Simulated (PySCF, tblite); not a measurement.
# C4H7Cl2N: a rotation path, then NMR shifts on frames

How do NMR shifts of C4H7Cl2N (`[H]/N=C(/C)CC(Cl)Cl`) change as the atoms move?

Computed with tblite 0.8.0 and PySCF 2.14.0, with density-fitted response routines of our own, on a single molecule in the gas phase. Atoms are numbered from 0 throughout.

## Step 1: The molecule as given

14 atoms, charge 0, multiplicity 1; geometry from: GFN2-xTB.

Bonds of the start (Å): C0–C1 1.49, C1–N2 1.25, C1–C3 1.53, C3–C4 1.52, C4–Cl5 1.78, C4–Cl6 1.79, C0–H7 1.09, C0–H8 1.09, C0–H9 1.09, N2–H10 1.02, C3–H11 1.09, C3–H12 1.09, C4–H13 1.09.

## Step 2: The rotation path with GFN2-xTB

The job: settings as JSON, then the geometry in Å.

```
{"job": {"kind": "neb", "xc": "GFN2-xTB", "basis": "xTB", "atoms": [1, 3, 4, 6], "turn": 120}, "charge": 0, "multiplicity": 1}
C     -1.880990     0.111890    -0.068156
C     -0.592431    -0.635029    -0.117077
N     -0.506342    -1.671010    -0.819024
C      0.549382    -0.050259     0.710677
C      1.573067     0.601021    -0.202008
Cl     0.891055     2.039837    -0.995532
Cl     3.025085     1.084676     0.719840
H     -1.719745     1.141069    -0.382943
H     -2.261342     0.125694     0.952077
H     -2.607870    -0.362290    -0.719949
H      0.394906    -2.143756    -0.812122
H      1.048275    -0.855370     1.257280
H      0.177864     0.683689     1.425728
H      1.908407    -0.070633    -0.995848
```

With the program's defaults for keys left out, this is: GFN2-xTB climbing-image nudged elastic band, gas phase.

Run with:

```console
OMP_NUM_THREADS=1 python probes_run.py task.json out
```

One launch serves the whole session: the jobs run in the order shown.

What it wrote:

```text
image   E - E0 / eV
  0       0.0000
  1       0.0157
  2       0.0523
  3       0.0895
  4       0.1083
  5       0.0995
  6       0.0685
  7       0.0335
  8       0.0164
```

The final band, with the dihedral C1–C3–C4–Cl6:

```
image  dihedral (°)  energy (eV)  energy (kcal/mol)
    0          -172        0.000                0.0
    1          -159        0.016                0.4
    2          -146        0.052                1.2
    3          -132        0.090                2.1
    4          -119        0.108                2.5
    5          -106        0.100                2.3
    6           -92        0.069                1.6
    7           -76        0.033                0.8
    8           -66        0.016                0.4
```

## Step 3: Shielding tensors: image 0, PBE0/pcSseg-1

The job: settings as JSON, then the geometry in Å.

```
{"job": {"kind": "nmr", "xc": "PBE0", "basis": "pcSseg-1", "pop": false}, "charge": 0, "multiplicity": 1}
C     -1.881000     0.111900    -0.068200
C     -0.592400    -0.635000    -0.117100
N     -0.506300    -1.671000    -0.819000
C      0.549400    -0.050300     0.710700
C      1.573100     0.601000    -0.202000
Cl     0.891100     2.039800    -0.995500
Cl     3.025100     1.084700     0.719800
H     -1.719700     1.141100    -0.382900
H     -2.261300     0.125700     0.952100
H     -2.607900    -0.362300    -0.719900
H      0.394900    -2.143800    -0.812100
H      1.048300    -0.855400     1.257300
H      0.177900     0.683700     1.425700
H      1.908400    -0.070600    -0.995800
```

With the program's defaults for keys left out, this is: GIAO PBE0/pcSseg-1 NMR shielding, non-relativistic, gas phase.

What it wrote:

```text
coarse grid: 13000 points
cycle   1  E = -1131.0384379366  dE =  8.194e-01  |g| = 5.612e-01  |ddm| = 3.365e+00
cycle   2  E = -1130.9307180465  dE =  1.077e-01  |g| = 9.084e-01  |ddm| = 1.456e+00
cycle   3  E = -1131.1136143957  dE = -1.829e-01  |g| = 1.191e-01  |ddm| = 9.261e-01
cycle   4  E = -1131.1166764865  dE = -3.062e-03  |g| = 4.574e-02  |ddm| = 1.288e-01
cycle   5  E = -1131.1170939988  dE = -4.175e-04  |g| = 1.623e-02  |ddm| = 4.880e-02
cycle   6  E = -1131.1171543304  dE = -6.033e-05  |g| = 3.334e-03  |ddm| = 1.552e-02
cycle   7  E = -1131.1171567799  dE = -2.450e-06  |g| = 8.176e-04  |ddm| = 3.990e-03
final grid: 116920 points
cycle   8  E = -1131.1558051745  dE = -4.234e-05  |g| = 8.257e-03  |ddm| = 2.926e-02
cycle   9  E = -1131.1557992318  dE =  5.943e-06  |g| = 9.377e-03  |ddm| = 1.654e-02
cycle  10  E = -1131.1558203120  dE = -2.108e-05  |g| = 1.482e-03  |ddm| = 9.641e-03
cycle  11  E = -1131.1558207515  dE = -4.395e-07  |g| = 3.762e-04  |ddm| = 1.644e-03
cycle  12  E = -1131.1558207850  dE = -3.350e-08  |g| = 6.126e-05  |ddm| = 3.455e-04
cycle  13  E = -1131.1558207857  dE = -6.844e-10  |g| = 3.379e-05  |ddm| = 8.578e-05
cycle  14  E = -1131.1558207859  dE = -2.167e-10  |g| = 9.412e-06  |ddm| = 3.245e-05
converged SCF energy = -1131.1558207859

GIAO shielding tensors (ppm)
atom      isotropic    diamagn.    paramagn.     s11        s22        s33       span
  0 C      154.236     247.975     -93.739    133.686    141.132    187.890     54.204
  1 C        8.602     252.862    -244.260   -100.047     -3.582    129.435    229.482
  2 N      -82.356     322.042    -404.398   -378.438    -82.206    213.576    592.014
  3 C      130.172     250.283    -120.112    112.517    127.143    150.855     38.338
  4 C       99.914     244.001    -144.087     63.202    113.448    123.093     59.891
  5 Cl     672.807    1146.269    -473.462    439.347    587.063    992.011    552.664
  6 Cl     645.120    1144.959    -499.840    328.246    589.729   1017.384    689.138
  7 H       29.048      28.968       0.080     24.898     30.349     31.895      6.997
  8 H       29.627      28.511       1.117     26.316     28.339     34.228      7.912
  9 H       29.556      28.370       1.185     25.979     27.174     35.513      9.534
 10 H       21.336      33.864     -12.528     11.935     24.096     27.977     16.042
 11 H       29.197      30.823      -1.626     25.167     28.894     33.532      8.365
 12 H       28.842      30.663      -1.822     26.452     29.277     30.796      4.344
 13 H       25.998      29.033      -3.035     21.934     25.939     30.120      8.185
```

Wall time 14 s (1 thread of Arm Neoverse V2, shared host); peak memory 0.87 GiB.

The references, computed at this level on geometries of the same kind, shield at (ppm): 1H TMS 31.72, 13C TMS 186.9, 15N NH3 267.7, 35Cl HCl 950. Their shielding less the atom's gives the shift. The references are single molecules in the gas phase, so shifts against H2O, NH3, PH3, H3PO4 or CFCl3 are not on the usual liquid scales and can be off by tens of ppm. Each atom is listed at this fixed geometry, with no averaging over motion; a spectrum would average atoms that exchange fast.

```
atoms                             environment  σ (ppm)  δ (ppm)
   C1                 carbon bonded to 2 C, N      8.6    178.3
   C4             carbon bonded to C, 2 Cl, H     99.9     87.0
   C3               carbon bonded to 2 C, 2 H    130.2     56.8
   C0                 carbon bonded to C, 3 H    154.2     32.7
  H10      hydrogen on a nitrogen bonded to C    21.34    10.38
  H13  hydrogen on a carbon bonded to C, 2 Cl    26.00     5.72
  H12      hydrogen on a carbon bonded to 2 C    28.84     2.88
   H7        hydrogen on a carbon bonded to C    29.05     2.67
  H11      hydrogen on a carbon bonded to 2 C    29.20     2.52
   H9        hydrogen on a carbon bonded to C    29.56     2.16
   H8        hydrogen on a carbon bonded to C    29.63     2.09
   N2                 nitrogen bonded to C, H    -82.4    350.1
  Cl6                    chlorine bonded to C      645      305
  Cl5                    chlorine bonded to C      673      277
```

## Step 4: Nuclear shieldings: image 2, PBE0/pcSseg-1

The job: settings as JSON, then the geometry in Å.

```
{"job": {"kind": "nmr", "xc": "PBE0", "basis": "pcSseg-1", "pop": false}, "charge": 0, "multiplicity": 1}
C     -1.899500     0.038300    -0.130700
C     -0.580900    -0.654200    -0.085500
N     -0.435300    -1.740800    -0.695800
C      0.517800     0.036800     0.714800
C      1.541500     0.661500    -0.227300
Cl     1.139900     2.361200    -0.566200
Cl     3.188800     0.587700     0.463800
H     -1.774000     1.047700    -0.517800
H     -2.311500     0.110500     0.874600
H     -2.584900    -0.518100    -0.762400
H      0.483700    -2.172700    -0.623500
H      1.024700    -0.710100     1.330400
H      0.104800     0.804100     1.369700
H      1.584300     0.147600    -1.191300
```

Level: GIAO PBE0/pcSseg-1 NMR shielding, non-relativistic, gas phase.

What it wrote:

```text
coarse grid: 13000 points
cycle   1  E = -1131.0350747378  dE =  8.119e-01  |g| = 5.629e-01  |ddm| = 3.354e+00
cycle   2  E = -1130.9242067567  dE =  1.109e-01  |g| = 9.169e-01  |ddm| = 1.450e+00
cycle   3  E = -1131.1106630658  dE = -1.865e-01  |g| = 1.188e-01  |ddm| = 9.301e-01
cycle   4  E = -1131.1137136804  dE = -3.051e-03  |g| = 4.567e-02  |ddm| = 1.274e-01
cycle   5  E = -1131.1141297852  dE = -4.161e-04  |g| = 1.632e-02  |ddm| = 4.851e-02
cycle   6  E = -1131.1141908772  dE = -6.109e-05  |g| = 3.280e-03  |ddm| = 1.568e-02
cycle   7  E = -1131.1141932462  dE = -2.369e-06  |g| = 8.144e-04  |ddm| = 3.891e-03
final grid: 116920 points
cycle   8  E = -1131.1526511548  dE = -4.699e-05  |g| = 8.232e-03  |ddm| = 3.638e-02
cycle   9  E = -1131.1526459354  dE =  5.219e-06  |g| = 9.223e-03  |ddm| = 1.655e-02
cycle  10  E = -1131.1526661564  dE = -2.022e-05  |g| = 1.474e-03  |ddm| = 9.436e-03
cycle  11  E = -1131.1526665865  dE = -4.301e-07  |g| = 4.018e-04  |ddm| = 1.614e-03
cycle  12  E = -1131.1526666235  dE = -3.703e-08  |g| = 8.356e-05  |ddm| = 3.653e-04
cycle  13  E = -1131.1526666245  dE = -1.028e-09  |g| = 5.365e-05  |ddm| = 1.094e-04
cycle  14  E = -1131.1526666252  dE = -6.121e-10  |g| = 8.305e-06  |ddm| = 4.915e-05
converged SCF energy = -1131.1526666252

GIAO shielding tensors (ppm)
atom      isotropic    diamagn.    paramagn.     s11        s22        s33       span
  0 C      154.950     247.984     -93.034    133.859    142.798    188.194     54.335
  1 C        6.408     253.167    -246.760   -103.410     -7.523    130.156    233.565
  2 N      -83.929     322.128    -406.057   -375.203    -84.246    207.661    582.863
  3 C      126.671     249.423    -122.752    106.515    127.890    145.608     39.092
  4 C       98.528     243.374    -144.846     63.923    113.237    118.423     54.500
  5 Cl     640.617    1145.849    -505.232    378.433    550.102    993.315    614.882
  6 Cl     618.959    1145.153    -526.194    261.654    593.049   1002.174    740.520
  7 H       29.285      29.088       0.197     25.365     30.743     31.748      6.383
  8 H       29.581      28.458       1.123     26.320     28.405     34.019      7.699
  9 H       29.536      28.357       1.179     25.947     27.274     35.386      9.439
 10 H       21.309      33.695     -12.385     11.897     24.080     27.952     16.055
 11 H       28.961      30.869      -1.907     24.911     29.283     32.690      7.779
 12 H       28.519      30.677      -2.158     27.261     27.478     30.819      3.557
 13 H       25.938      28.670      -2.731     22.086     26.136     29.594      7.508
```

It took 14 s on 1 thread of Arm Neoverse V2, shared host; peak memory 0.87 GiB.

In short: δ C1 180.5, C4 88.4, C3 60.3, C0 32.0, H10 10.41, H13 5.78 ppm.

(Part 1 of 2 ends here.)
